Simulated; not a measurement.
# TaO2: the cost of one run

Computed with an electronic-structure code (DFT PBE+D3(BJ), scalar-relativistic, plane waves, PAW, unless a step's input says otherwise).

16 further runs of the same task are left out: 16 set aside as unsound or not needed.

**1. The structure to begin with**

It takes space group P-6m2 (No. 187, hexagonal). Conventional cell: a = 3.022 Å, b = 3.022 Å, c = 32.000 Å, α = 90.00°, β = 90.00°, γ = 120.00°. Ta (site symmetry -6m2) is surrounded by 6 O at 2.25 Å. O (site symmetry 3m) has 3 Ta at 2.25 Å as nearest neighbours.

Structure file:

```xyz
3
Lattice="3.0223 0.0000 0.0000 -1.5111 2.6174 0.0000 0.0000 0.0000 32.0000" Properties=species:S:1:pos:R:3 pbc="T T T"
Ta    0.0000    0.0000   16.0000
O     0.0000    1.7449   17.4187
O     0.0000    1.7449   14.5813
```

**5. Plan of the scan**

Atoms count from 1 in the order of the input.

The lattice constant and the thickness of a sheet are varied, nothing relaxed.

The axes are (1) lattice constant a of the sheet (both vectors scaled alike): 7 values from 2.788 to 3.144 Å; (2) thickness: height of O2 above O3, all heights scaled alike: 7 values from 2.182 to 2.551 Å.

Nothing else is relaxed. Points are written as (first, second).

(The set-up runs are not shown.)

**6. The run at (3.144 Å, 2.551 Å)**

Along c the cell is not periodic, so the sheet has no images above or below.

input.yaml

```yaml
crystal:
  lattice:
    - [3.144, 0.0, 0.0]
    - [-1.572, 2.7227838695, 0.0]
    - [0.0, 0.0, 32.0]
  atoms:
    - { symbol: Ta, position: [0.0, 0.0, 0.5] }
    - { symbol: O, position: [0.3333333333, 0.6666666667, 0.539859375] }
    - { symbol: O, position: [0.3333333333, 0.6666666667, 0.460140625] }
  periodic: [true, true, false]
basis:
  ecutwfc: 420
kpoints:
  mp_grid: { grid: [18, 18, 1] }
hamiltonian:
  xc: pbe
  dispersion: d3bj
scf:
  occupations: { method: gaussian, width: 0.1 }
output:
  forces: true
  stress: true
  eigenvalues: true
```

The run is started by

```
$ dft run input.yaml --threads 1 --pin off --max-ram 3072MiB --backend cpu --events-out ev --progress --plain --runs-dir out
```

**Question.** How long does this run take on 1 thread of Intel Xeon 6975P-C (Granite Rapids), shared host, and how much memory does it need?

About 8.9 s, with a peak of 0.54 GiB.
